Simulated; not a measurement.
**Ti3B4: a trial structure relaxed**

Aim: relax a trial structure of Ti3B4 and see where it ends.

Method: DFT PBE, scalar-relativistic, plane waves, PAW.

## (1) The starting structure

Symmetry: P6/mmm, No. 191, hexagonal system. Conventional cell: a = 4.029 Å, b = 4.029 Å, c = 6.358 Å, α = 90.00°, β = 90.00°, γ = 120.00°. Ti (site symmetry mmm) has 4 Ti at 2.01 Å in its first shell of neighbours. B (site symmetry mmm) is surrounded by 6 B at 2.01 Å. B (site symmetry 6/mmm) has 6 B at 2.01 Å in its first shell of neighbours.

Structure file:

```cif
data_structure
_symmetry_space_group_name_H-M 'P6/mmm'
_symmetry_Int_Tables_number 191
_cell_length_a 4.0294
_cell_length_b 4.0294
_cell_length_c 6.3577
_cell_angle_alpha 90.000
_cell_angle_beta 90.000
_cell_angle_gamma 120.000
_cell_volume 89.39
loop_
_atom_site_label
_atom_site_type_symbol
_atom_site_symmetry_multiplicity
_atom_site_Wyckoff_symbol
_atom_site_fract_x
_atom_site_fract_y
_atom_site_fract_z
_atom_site_occupancy
Ti1 Ti 3 g 0.50000 0.00000 0.50000 1
B1 B 3 f 0.50000 0.00000 0.00000 1
B2 B 1 a 0.00000 0.00000 0.00000 1
```

A structure generator made this guess: random cell by space group and Wyckoff sites (P6/mmm, No. 191). Lengths come from tabulated atomic sizes and are only a guess.

## (2) A first look at the guess

Input file input.yaml:

```yaml
crystal:
  lattice:
    - [4.02937989, 0.0, 0.0]
    - [-2.01468994, 3.48954534, 0.0]
    - [0.0, 0.0, 6.35771775]
  atoms:
    - { symbol: Ti, position: [0.5, 0.0, 0.5] }
    - { symbol: Ti, position: [0.0, 0.5, 0.5] }
    - { symbol: Ti, position: [0.5, 0.5, 0.5] }
    - { symbol: B, position: [0.5, 0.0, 0.0] }
    - { symbol: B, position: [0.0, 0.5, 0.0] }
    - { symbol: B, position: [0.5, 0.5, 0.0] }
    - { symbol: B, position: [0.0, 0.0, 0.0] }
basis:
  ecutwfc: 420
kpoints:
  mp_grid: { grid: [6, 6, 4] }
hamiltonian:
  xc: pbe
scf:
  occupations: { method: gaussian, width: 0.1 }
  lower_state_search: "off"
output:
  forces: true
  stress: true
  eigenvalues: true
```

On the command line:

```console
$ dft run input.yaml --threads 1 --pin off --max-ram 2560MiB --backend cpu --events-out ev --progress --plain --runs-dir out
```

Log, cut to the lines that bear on the results:

```text
[...]
SCF converged after 7 iterations
Free energy (F): -8105.813140 eV
[...]
E sigma→0 (E₀):  -8105.791098 eV
Entropy (-TS):   -0.044084 eV (-6.298 meV/atom)
Fermi energy:    10.557398 eV
[...]
--- Forces (eV/Å), atoms counted from 1 ---
  atom   1  Ti     0.00000000    -0.00000000     0.00000000
  atom   2  Ti     0.00000000    -0.00000000     0.00000000
  atom   3  Ti     0.00000000     0.00000000     0.00000000
  atom   4  B      0.00000000    -0.00000000     0.00000000
  atom   5  B      0.00000000     0.00000000     0.00000000
  atom   6  B      0.00000000     0.00000000     0.00000000
  atom   7  B      0.00000000     0.00000000     0.00000000
[...]
--- Stress (GPa, compression-positive) ---
       24.866767      -0.000000       0.000000
       -0.000000      24.866767       0.000000
        0.000000       0.000000     -14.977666
  P = ⅓ Tr σ = 11.5853 GPa (115.853 kbar)
--- Band table (eV; the first three rows and the last of 21) ---
[...]
```

Wall time 7.5 s (1 thread of Intel Xeon at 2.50GHz (Skylake/Cascade Lake), shared host); peak memory 0.38 GiB.

From the probe: pressure 11.6 GPa, largest force 0.00 eV/Å, gap on this mesh none (metal). A guess like this is first relaxed loosely on the coarse mesh.

## (3) Rough relaxation on the coarse mesh

Edit input.yaml of step 2 so:

```diff
@@ -26 +26,6 @@
   eigenvalues: true
+relax:
+  adjacent_minimum: "off"
+  f_tol: 0.04
+  max_steps: 70
+  cell: { stress_tol: 0.4 }
```

On the command line:

```console
$ dft run input.yaml --threads 1 --pin off --max-ram 2560MiB --backend cpu --events-out ev --progress --plain --runs-dir out
```

Log:

```text
Warning: RAYON_NUM_THREADS=1 ignored (pool sized by the plan → 1); use --threads N
Engine: dft, x86_64-unknown-linux-gnu
Pseudopotentials: kind: paw
Pseudopotential: Ti, paw, valence charge 12, recommended cutoff 420 eV (normal), Ti.paw
Pseudopotential: B, paw, valence charge 3, recommended cutoff 420 eV (normal), B.paw
Functional definition: PBE
  parameter kappa = 0.804
  parameter beta = 0.06672455060314922
  exchange = pbe_x(kappa = kappa, mu = beta*pi^2/3)
  correlation = pbe_c(beta = beta)
Crystal: 7 atoms, lattice volume = 89.394 Å³
Basis set: ecut = 420 eV, 1773 PW (Γ), exchange–correlation on 54×54×90 points (8 copies of the dense FFT grid, shifted against one another)
Bands: 31, of which v1, the nominal top of the filled ones, is band 24 counted from 1 (23 counted from 0)
Symmetry: 24 space group operations
Space group: P6/mmm (ITA 191), of the structure as read, at distance tolerance 4.5e-5 Å
k-points: 21 of 144
Non-local potential: Ti, projectors of the file, l = 0: 3, l = 1: 2, l = 2: 3, l = 3: 1
Non-local potential: B, projectors of the file, l = 0: 2, l = 1: 2, l = 2: 1
PAW form: soft (Blöchl's): semilocal exchange-correlation on the pseudo side does not see the compensation charge
PAW one-centre angular grid: Ti, 590 points (default); XC on 64 Gauss nodes
PAW one-centre angular grid: B, 110 points (default); XC on 64 Gauss nodes
Initial density: superposition of atomic densities (neutral atoms: chi_scale 0, normalization atom), corrected by the library's trained network
Initial wavefunctions: pseudopotential atomic-orbital guess
Functional: x = pbe(κ = 0.804, μ = 0.2195149727645171), c = pbe(β = 0.06672455060314922)
SCF iter   1: F=—  HF=-8105.843883 eV  |F-HF|=—  |Δ(HF+E_count)|=         —  Δρ=1.51e-2  dr2=2.39e-1  ethr=1.77e-3  ⟨swp⟩=5.3  Hψ=2569  notcnv=0
preconditioner: auto → Kerker (q_TF=auto, 2.460 Å⁻¹)  [metal: Δε(μ)=0.024 eV  Ē_g=5.456 eV  σ=0.100 eV  W_gap=0.13  n_scr=22 (ndim 8)  ℏωp=19.2 eV  f_vac=0.000  D(μ)=7.67/eV (n_scr^D=96)]
SCF iter   2: F=—  HF=-8105.817672 eV  |F-HF|=—  |Δ(HF+E_count)|=   2.62e-2  Δρ=7.36e-3  dr2=3.51e-2  ethr=4.98e-4  ⟨swp⟩=1.6  Hψ=858  notcnv=0  defer=11
SCF iter   3: F=—  HF=-8105.813715 eV  |F-HF|=—  |Δ(HF+E_count)|=   3.96e-3  Δρ=2.21e-3  dr2=9.00e-3  ethr=7.32e-5  ⟨swp⟩=2.3  Hψ=1065  notcnv=0  defer=12
SCF iter   4: F=—  HF=-8105.813089 eV  |F-HF|=—  |Δ(HF+E_count)|=   6.26e-4  Δρ=3.21e-4  dr2=8.77e-5  ethr=1.88e-5  ⟨swp⟩=1.6  Hψ=643  notcnv=0  defer=13
SCF iter   5: F=—  HF=-8105.813141 eV  |F-HF|=—  |Δ(HF+E_count)|=   5.15e-5  Δρ=7.98e-5  dr2=7.53e-6  ethr=1.83e-7  ⟨swp⟩=2.0  Hψ=810  notcnv=0  defer=15
SCF iter   6: F=—  HF=-8105.813140 eV  |F-HF|=—  |Δ(HF+E_count)|=   3.87e-7  Δρ=2.42e-5  dr2=7.70e-7  ethr=1.57e-8  ⟨swp⟩=2.1  Hψ=886  notcnv=0  defer=15
SCF iter   7: F=-8105.813140 eV  HF=-8105.813140 eV  |F-HF|=2.33e-8  |Δ(HF+E_count)|=   5.95e-8  Δρ=7.63e-6  dr2=7.92e-8  ethr=2.08e-10  ⟨swp⟩=8.0  Hψ=2616  notcnv=0
SCF 1 converged in 7 iterations: F = -8105.813140 eV  dr2 = 7.92e-8
relax step   1: F+E_penalty+E_count = -8105.81314030 eV  Δ(F+E_penalty+E_count) = +0.000e0 eV  max|allowed force component| = 1.927e-29 eV/Å  Δτ_max = 0.0000 Å  P = +11.585 GPa  Ω = 89.394 Å³  (7 SCF iters, dr2 threshold 1.00e-7 eV, accepted)
Crystal: 7 atoms, lattice volume = 89.099 Å³
Basis set: ecut = 420 eV, 1713 PW (Γ), exchange–correlation on 54×54×90 points (8 copies of the dense FFT grid, shifted against one another)
Initial density: handed on by an earlier stage of this run
Initial wavefunctions: those handed on with the density
iter 1 solved again at ethr=3.13e-4 eV; its pass at ethr=3.10e-3 eV (dr2=1.50e-1 eV) is discarded
SCF iter   1: F=—  HF=-8106.889719 eV  |F-HF|=—  |Δ(HF+E_count)|=         —  Δρ=8.93e-3  dr2=1.49e-1  ethr=3.13e-4  ⟨swp⟩=1.1  Hψ=3506  notcnv=0
preconditioner: auto → Kerker (q_TF=auto, 2.461 Å⁻¹)  [metal: Δε(μ)=0.033 eV  Ē_g=5.325 eV  σ=0.100 eV  W_gap=0.18  n_scr=22 (ndim 8)  ℏωp=19.3 eV  f_vac=0.000  D(μ)=6.44/eV (n_scr^D=72)]
SCF iter   2: F=—  HF=-8106.879298 eV  |F-HF|=—  |Δ(HF+E_count)|=   1.04e-2  Δρ=4.88e-3  dr2=4.77e-2  ethr=3.11e-4  ⟨swp⟩=2.1  Hψ=756  notcnv=0
SCF iter   3: F=—  HF=-8106.873907 eV  |F-HF|=—  |Δ(HF+E_count)|=   5.39e-3  Δρ=7.31e-4  dr2=6.47e-4  ethr=9.94e-5  ⟨swp⟩=1.7  Hψ=689  notcnv=0
SCF iter   4: F=—  HF=-8106.873925 eV  |F-HF|=—  |Δ(HF+E_count)|=   1.82e-5  Δρ=2.14e-4  dr2=5.51e-5  ethr=1.35e-6  ⟨swp⟩=2.1  Hψ=821  notcnv=0
SCF iter   5: F=—  HF=-8106.873921 eV  |F-HF|=—  |Δ(HF+E_count)|=   4.24e-6  Δρ=4.93e-5  dr2=3.06e-6  ethr=1.15e-7  ⟨swp⟩=2.4  Hψ=891  notcnv=0
SCF iter   6: F=-8106.873921 eV  HF=-8106.873921 eV  |F-HF|=1.34e-7  |Δ(HF+E_count)|=   1.69e-7  Δρ=1.71e-5  dr2=3.68e-7  ethr=1.46e-9  ⟨swp⟩=6.5  Hψ=2935  notcnv=0
SCF 2 converged in 6 iterations: F = -8106.873921 eV  dr2 = 3.68e-7
relax step   2: F+E_penalty+E_count = -8106.87392068 eV  Δ(F+E_penalty+E_count) = -1.061e0 eV  max|allowed force component| = 3.190e-29 eV/Å  Δτ_max = 0.0000 Å  P = +5.562 GPa  Ω = 89.099 Å³  energy of the carried Pulay correction = -1.415e-4 eV  (6 SCF iters, dr2 threshold 7.00e-7 eV, accepted)
Crystal: 7 atoms, lattice volume = 88.446 Å³
Basis set: ecut = 420 eV, 1693 PW (Γ), exchange–correlation on 54×54×90 points (8 copies of the dense FFT grid, shifted against one another)
iter 1 solved again at ethr=1.25e-4 eV; its pass at ethr=3.10e-3 eV (dr2=6.02e-2 eV) is discarded
SCF iter   1: F=—  HF=-8107.871201 eV  |F-HF|=—  |Δ(HF+E_count)|=         —  Δρ=7.61e-3  dr2=6.12e-2  ethr=1.25e-4  ⟨swp⟩=1.3  Hψ=3634  notcnv=0
preconditioner: auto → Kerker (q_TF=auto, 2.464 Å⁻¹)  [metal: Δε(μ)=0.027 eV  Ē_g=5.206 eV  σ=0.100 eV  W_gap=0.15  n_scr=22 (ndim 8)  ℏωp=19.3 eV  f_vac=0.000  D(μ)=4.20/eV (n_scr^D=34)]
SCF iter   2: F=—  HF=-8107.862159 eV  |F-HF|=—  |Δ(HF+E_count)|=   9.04e-3  Δρ=4.29e-3  dr2=2.06e-2  ethr=1.25e-4  ⟨swp⟩=1.7  Hψ=712  notcnv=0
SCF iter   3: F=—  HF=-8107.856992 eV  |F-HF|=—  |Δ(HF+E_count)|=   5.17e-3  Δρ=5.68e-4  dr2=3.68e-4  ethr=4.30e-5  ⟨swp⟩=2.1  Hψ=873  notcnv=0
SCF iter   4: F=—  HF=-8107.856957 eV  |F-HF|=—  |Δ(HF+E_count)|=   3.57e-5  Δρ=1.60e-4  dr2=1.99e-5  ethr=7.67e-7  ⟨swp⟩=2.1  Hψ=919  notcnv=0
SCF iter   5: F=—  HF=-8107.856959 eV  |F-HF|=—  |Δ(HF+E_count)|=   2.09e-6  Δρ=3.45e-5  dr2=9.51e-7  ethr=4.14e-8  ⟨swp⟩=2.1  Hψ=1122  notcnv=0
SCF iter   6: F=-8107.856959 eV  HF=-8107.856959 eV  |F-HF|=3.22e-8  |Δ(HF+E_count)|=   1.31e-7  Δρ=9.10e-6  dr2=1.08e-7  ethr=1.46e-9  ⟨swp⟩=6.1  Hψ=2915  notcnv=0
SCF 3 converged in 6 iterations: F = -8107.856959 eV  dr2 = 1.08e-7
relax step   3: F+E_penalty+E_count = -8107.85695881 eV  Δ(F+E_penalty+E_count) = -9.830e-1 eV  max|allowed force component| = 4.421e-29 eV/Å  Δτ_max = 0.0000 Å  P = +0.915 GPa  Ω = 88.446 Å³  energy of the carried Pulay correction = +5.728e-5 eV  (6 SCF iters, dr2 threshold 7.00e-7 eV, accepted)
[... from here on, the SCF cycles and remarks between the steps are left out ...]
relax step   4: F+E_penalty+E_count = -8108.67955109 eV  Δ(F+E_penalty+E_count) = -8.226e-1 eV  max|allowed force component| = 7.259e-30 eV/Å  Δτ_max = 0.0000 Å  P = -1.044 GPa  Ω = 86.897 Å³  energy of the carried Pulay correction = +1.111e-3 eV  (6 SCF iters, dr2 threshold 7.00e-7 eV, accepted)
relax step   5: F+E_penalty+E_count = -8109.52052559 eV  Δ(F+E_penalty+E_count) = -8.410e-1 eV  max|allowed force component| = 6.649e-30 eV/Å  Δτ_max = 0.0000 Å  P = -0.812 GPa  Ω = 84.489 Å³  energy of the carried Pulay correction = +3.023e-3 eV  (6 SCF iters, dr2 threshold 7.00e-7 eV, accepted)
relax step   6: F+E_penalty+E_count = -8110.29074518 eV  Δ(F+E_penalty+E_count) = -7.702e-1 eV  max|allowed force component| = 1.067e-29 eV/Å  Δτ_max = 0.0000 Å  P = +1.184 GPa  Ω = 81.790 Å³  energy of the carried Pulay correction = +5.293e-3 eV  (6 SCF iters, dr2 threshold 7.00e-7 eV, accepted)
relax step   7: F+E_penalty+E_count = -8110.94807243 eV  Δ(F+E_penalty+E_count) = -6.573e-1 eV  max|allowed force component| = 5.379e-29 eV/Å  Δτ_max = 0.0000 Å  P = +3.786 GPa  Ω = 81.246 Å³  energy of the carried Pulay correction = +5.399e-3 eV  (7 SCF iters, dr2 threshold 7.00e-7 eV, accepted)
relax step   8: F+E_penalty+E_count = -8111.06318410 eV  Δ(F+E_penalty+E_count) = -1.151e-1 eV  max|allowed force component| = 2.885e-29 eV/Å  Δτ_max = 0.0000 Å  P = -0.414 GPa  Ω = 86.360 Å³  energy of the carried Pulay correction = +1.487e-4 eV  (7 SCF iters, dr2 threshold 7.00e-7 eV, accepted)
relax step   9: F+E_penalty+E_count = -8111.09078513 eV  Δ(F+E_penalty+E_count) = -2.760e-2 eV  max|allowed force component| = 1.578e-29 eV/Å  Δτ_max = 0.0000 Å  P = -0.449 GPa  Ω = 85.692 Å³  energy of the carried Pulay correction = +8.920e-4 eV  (6 SCF iters, dr2 threshold 7.00e-7 eV, accepted)
relax step  10: F+E_penalty+E_count = -8111.09234995 eV  Δ(F+E_penalty+E_count) = -1.565e-3 eV  max|allowed force component| = 1.126e-28 eV/Å  Δτ_max = 0.0000 Å  P = +0.192 GPa  Ω = 85.280 Å³  energy of the carried Pulay correction = +1.268e-3 eV  (6 SCF iters, dr2 threshold 7.00e-7 eV, accepted)
relax step  11: F+E_penalty+E_count = -8111.18298557 eV  Δ(F+E_penalty+E_count) = -9.064e-2 eV  max|allowed force component| = 1.035e-28 eV/Å  Δτ_max = 0.0000 Å  P = +1.652 GPa  Ω = 85.280 Å³  stress off target by 2.38e0 GPa  SCF on the basis re-selected at this cell (its energy is not comparable with the rows above)  (6 SCF iters)
relax step  12: F+E_penalty+E_count = -8111.19567749 eV  Δ(F+E_penalty+E_count) = -1.269e-2 eV  max|allowed force component| = 1.125e-28 eV/Å  Δτ_max = 0.0000 Å  P = +0.518 GPa  Ω = 86.697 Å³  energy of the carried Pulay correction = -8.792e-4 eV  (6 SCF iters, dr2 threshold 7.00e-7 eV, accepted)
relax step  13: F+E_penalty+E_count = -8111.19643584 eV  Δ(F+E_penalty+E_count) = -7.583e-4 eV  max|allowed force component| = 1.237e-28 eV/Å  Δτ_max = 0.0000 Å  P = +0.018 GPa  Ω = 87.281 Å³  energy of the carried Pulay correction = -1.239e-3 eV  (6 SCF iters, dr2 threshold 7.00e-7 eV, accepted)
iter 1 solved again at ethr=1.85e-8 eV; its pass at ethr=3.10e-3 eV (dr2=8.88e-6 eV) is discarded
SCF iter   1: F=—  HF=-8111.197595 eV  |F-HF|=—  |Δ(HF+E_count)|=         —  Δρ=1.44e-4  dr2=5.63e-7  ethr=1.85e-8  ⟨swp⟩=3.4  Hψ=4296  notcnv=0
preconditioner: auto → Kerker (q_TF=auto, 2.470 Å⁻¹)  [metal: Δε(μ)=0.022 eV  Ē_g=4.829 eV  σ=0.100 eV  W_gap=0.12  n_scr=20 (ndim 8)  ℏωp=19.5 eV  f_vac=0.000  D(μ)=6.08/eV (n_scr^D=70)]
SCF iter   2: F=—  HF=-8111.197740 eV  |F-HF|=—  |Δ(HF+E_count)|=   1.46e-4  Δρ=7.33e-5  dr2=1.28e-7  ethr=1.17e-9  ⟨swp⟩=2.3  Hψ=901  notcnv=0
iter 3 did not close the SCF: its close was put off for the readings that it lacked (scf_convergence_deferred on its scf_iter line)
SCF iter   3: F=-8111.197757 eV  HF=-8111.197757 eV  |F-HF|=8.03e-8  |Δ(HF+E_count)|=   1.66e-5  Δρ=5.50e-6  dr2=2.49e-9  ethr=2.67e-10  ⟨swp⟩=2.0  Hψ=869  notcnv=0
iter 4 did not close the SCF: its close was put off for the readings that it lacked (scf_convergence_deferred on its scf_iter line)
SCF iter   4: F=-8111.197757 eV  HF=-8111.197757 eV  |F-HF|=9.00e-11  |Δ(HF+E_count)|=   8.07e-8  Δρ=5.40e-7  dr2=3.15e-10  ethr=5.19e-12  ⟨swp⟩=2.0  Hψ=900  notcnv=0
iter 5 did not close the SCF: its close was put off for the readings that it lacked (scf_convergence_deferred on its scf_iter line)
SCF iter   5: F=-8111.197757 eV  HF=-8111.197757 eV  |F-HF|=1.55e-11  |Δ(HF+E_count)|=  1.61e-10  Δρ=1.46e-7  dr2=3.61e-11  ethr=1.00e-12  ⟨swp⟩=1.1  Hψ=654  notcnv=0
SCF iter   6: F=-8111.197757 eV  HF=-8111.197757 eV  |F-HF|=3.64e-12  |Δ(HF+E_count)|=  3.64e-12  Δρ=3.34e-8  dr2=9.55e-13  ethr=1.00e-12  ⟨swp⟩=1.9  Hψ=1475  notcnv=0
SCF 14 converged in 6 iterations: F = -8111.197757 eV  dr2 = 9.55e-13
relax step  14: F+E_penalty+E_count = -8111.19775706 eV  Δ(F+E_penalty+E_count) = -1.321e-3 eV  max|allowed force component| = 2.092e-28 eV/Å  Δτ_max = 0.0000 Å  P = +0.029 GPa  Ω = 87.281 Å³  stress off target by 4.13e-2 GPa  SCF on the basis re-selected at this cell (its energy is not comparable with the rows above)  (6 SCF iters)
basis re-selected at this cell: Δ(F+E_penalty+E_count) = -1.321e-3 eV, ΔP = +0.011 GPa vs the last step (what re-selecting the basis moved, of the pressure what is left beyond the Pulay correction that the steps carried, after the strain that the cell walked since its last selection, with what the two solves' SCF thresholds leave and, on support functions, any second-order correction that the steps lacked; it is no measure of the basis error at this ecutwfc). This SCF's stress stands 4.13e-2 GPa from its target on what of the cell is left free (relax.cell.stress_tol is 4.00e-1 GPa) and its largest allowed force component is 2.09e-28 eV/Å (relax.f_tol is 4.00e-2 eV/Å): within both
SCF converged after 6 iterations
Free energy (F): -8111.197757 eV
Harris-Foulkes:  -8111.197757 eV  (|F-HF|=3.64e-12)
Internal energy: -8111.167360 eV  (E = F + TS)
E sigma→0 (E₀):  -8111.182558 eV
Entropy (-TS):   -0.030398 eV (-4.343 meV/atom)
Fermi energy:    11.115481 eV
--- Per-component energies (eV) ---
  E_band       = -472.031632
  E_kinetic    = 996.578412
  E_local      = -3496.321404  (includes V_loc(G=0)·N_el)
  E_nonlocal   = 87.303573
  E_hartree    = 1492.712519
  E_xc         = -414.011922
  E_vxc        = -509.664157  (∫ρ·V_xc dr)
  E_paw        = -3463.992906  (= ΣΔE_a)
  E_vpaw       = -535.353429  (= ΣTr[D̂ρ^β])
  E_aug_tail   = 0.000345  (compensation charges beyond the density's cutoff)
  E_ewald      = -3313.435974
  E_smearing   = -0.030398  (= −TS)
  E_closure    = -0.000000  (closes the sum)
  Σ components = -8111.197757   (vs F -8111.197757, Δ=0.00e0)
--- Forces (eV/Å), atoms counted from 1 ---
  atom   1  Ti    -0.00000000     0.00000000     0.00000000
  atom   2  Ti     0.00000000     0.00000000     0.00000000
  atom   3  Ti     0.00000000     0.00000000     0.00000000
  atom   4  B     -0.00000000    -0.00000000     0.00000000
  atom   5  B     -0.00000000     0.00000000    -0.00000000
  atom   6  B     -0.00000000     0.00000000     0.00000000
  atom   7  B     -0.00000000     0.00000000    -0.00000000
  max |Σ_I F_I| component: 2.43e-28 eV/Å
--- Stress (GPa, compression-positive) ---
        0.041277      -0.000000       0.000000
       -0.000000       0.041277       0.000000
        0.000000       0.000000       0.004205
  P = ⅓ Tr σ = 0.0289 GPa (0.289 kbar)
--- Band table (eV; the first three rows and the last of 21) ---
  k-point 0: bands = ["-45.2826", "-44.7565", "-44.7565", "-22.8063", "-21.9679", "-21.9679", "-21.5717", "-21.1788", "-21.1788", "-20.7192", "-20.3060", "-20.3060", "-0.0432", "6.8934", "6.9099", "6.9521", "6.9521", "6.9955", "6.9955", "7.9065", "8.2064", "9.0116", "9.9954", "9.9954", "10.5099", "10.8610", "10.8610", "13.2293", "13.2293", "13.4403", "14.6812"]
  k-point 1: bands = ["-45.2826", "-44.7565", "-44.7565", "-22.8057", "-21.9675", "-21.9675", "-21.5744", "-21.1786", "-21.1786", "-20.7191", "-20.3059", "-20.3059", "0.2779", "6.1678", "6.4267", "6.6932", "6.6932", "7.2605", "7.4202", "7.4202", "8.3741", "9.9513", "9.9860", "9.9860", "10.4638", "11.5286", "11.5286", "11.7257", "11.7257", "14.0202", "14.4276"]
  k-point 2: bands = ["-45.2826", "-44.7566", "-44.7566", "-22.8051", "-21.9671", "-21.9671", "-21.5771", "-21.1785", "-21.1785", "-20.7189", "-20.3058", "-20.3058", "0.6819", "5.3393", "5.7324", "6.4496", "6.4496", "7.9730", "8.3016", "8.3016", "8.3799", "8.8446", "9.7212", "9.7212", "10.1610", "10.1610", "12.0876", "12.8677", "12.8677", "14.2200", "14.7679"]
  k-point 20: bands = ["-45.0260", "-45.0260", "-44.7583", "-21.8844", "-21.8844", "-21.7080", "-21.3804", "-21.3804", "-21.1803", "-21.0775", "-21.0775", "-20.6108", "2.8283", "2.8602", "2.8602", "7.7139", "7.7139", "8.1466", "8.6672", "8.6672", "10.4551", "10.5225", "10.8486", "10.8486", "10.9000", "11.3996", "11.3996", "12.3316", "12.7000", "12.7000", "13.7990"]
--- Relaxed structure (12 steps of the walk, 12 accepted, 2 SCFs on fresh bases) ---
  F+E_penalty+E_count = -8111.19775706 eV   max|allowed force component| = 2.092e-28 eV/Å   (the final SCF, on the basis selected at the relaxed cell)
  cell:  # Å, volume = 87.2806 Å³
    - [4.762149414975769, -3.411726646491693e-9, 0.0]
    - [-2.3810747045332428, 4.124142371692082, 0.0]
    - [0.0, 0.0, 4.444070475293417]
  atoms:
    - { symbol: Ti, position: [0.49999999999999994, 0.0, 0.5000000000000001] }
    - { symbol: Ti, position: [0.0, 0.49999999999999994, 0.5000000000000001] }
    - { symbol: Ti, position: [0.49999999999999994, 0.4999999999999999, 0.5000000000000001] }
    - { symbol: B, position: [0.49999999999999994, 0.0, 0.0] }
    - { symbol: B, position: [0.0, 0.49999999999999994, 0.0] }
    - { symbol: B, position: [0.49999999999999994, 0.4999999999999999, 0.0] }
    - { symbol: B, position: [2.3387558364878488e-35, -1.5194069000804475e-35, 0.0] }
```

Run time: 1.8 min. Hardware: 1 thread of Intel Xeon at 2.50GHz (Skylake/Cascade Lake), shared host; peak memory 0.4 GiB.

The steps of the relaxation:

| step | energy from step 1 (eV/cell) | largest force component (eV/Å) | pressure (GPa) | volume (Å³) |
| --- | --- | --- | --- | --- |
| 1 | 0.0000 | 0.0000 | 11.59 | 89.39 |
| 2 | -1.0608 | 0.0000 | 5.56 | 89.10 |
| 3 | -2.0438 | 0.0000 | 0.92 | 88.45 |
| 4 | -2.8664 | 0.0000 | -1.04 | 86.90 |
| 5 | -3.7074 | 0.0000 | -0.81 | 84.49 |
| 6 | -4.4776 | 0.0000 | 1.18 | 81.79 |
| 7 | -5.1349 | 0.0000 | 3.79 | 81.25 |
| 8 | -5.2500 | 0.0000 | -0.41 | 86.36 |
| 9 | -5.2776 | 0.0000 | -0.45 | 85.69 |
| 10 | -5.2792 | 0.0000 | 0.19 | 85.28 |
| 11 | -5.3698 | 0.0000 | 1.65 | 85.28 |
| 12 | -5.3825 | 0.0000 | 0.52 | 86.70 |
| 13 | -5.3833 | 0.0000 | 0.02 | 87.28 |
| 14 | -5.3846 | 0.0000 | 0.03 | 87.28 |

Step 1 is the start. Steps 11, 14 each repeat the geometry before them on a plane-wave basis chosen anew, so the energy can jump there without any move.

|  | before | after | change |
| --- | --- | --- | --- |
| a (Å) | 4.029 | 4.762 | +18.2 % |
| b (Å) | 4.029 | 4.762 | +18.2 % |
| c (Å) | 6.358 | 4.444 | -30.1 % |
| volume (Å³/atom) | 12.77 | 12.47 | -2.4 % |
| shortest distance (Å) | 2.015 | 2.222 | +10.3 % |
| space group (0.01 Å) | P6/mmm | P6/mmm | same |

Forces and stress were held to the start's 24 operations: a distortion of lower symmetry was not tested.

(Part 1 of 2 ends here.)
